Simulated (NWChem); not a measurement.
# cyclopentadiene (C5H6); SMILES C1=CCC=C1

```xyz
11

C      0.7352     0.0000    -0.9915
C      1.1815     0.0000     0.2817
C      0.0000     0.0000     1.2178
C     -1.1815     0.0000     0.2817
C     -0.7352     0.0000    -0.9915
H      1.3476     0.0000    -1.8875
H      2.2144     0.0000     0.6108
H      0.0000     0.8785     1.8815
H      0.0000    -0.8785     1.8815
H     -2.2144     0.0000     0.6108
H     -1.3476     0.0000    -1.8875
```
Atoms are numbered in this order, from 1.

All runs: NWChem. Medium grid unless said otherwise, to which SCAN and Minnesota functionals are sensitive. The geometry was optimised at B3LYP/6-31G* (spherical d). Hybrids' shares of exact exchange are those that their runs print; pure functionals count as 0. The functionals differ in more than this share.

```
row               share of exact exchange  highest occupied level (eV)
----------------  -----------------------  ---------------------------
PBE/def2-TZVP                        0.00                        -5.33
TPSSh/def2-TZVP                      0.10                        -5.70
B3LYP/def2-TZVP                      0.20                        -6.12
PW6B95/def2-TZVP                     0.28                     withheld
M06-2X/def2-TZVP                     0.54                        -7.49
```

Question: Fit a straight line of the last column on the one before it, predict the withheld value, and compare with the run.

Answer: 
1. Means of the 4 shown rows: x = 0.210, y = -6.160. Slope Σ(x − x̄)(y − ȳ)/Σ(x − x̄)² = -0.6642/0.1652 = -4.021; intercept -5.316.
2. The shown rows scatter about the line by 0.012 (root mean square); the largest residual is +0.02, at TPSSh/def2-TZVP.
3. At x = 0.28 (PW6B95/def2-TZVP; inside the shown range) the line gives -6.44.
4. The run gives -6.41, +0.03 from the line.
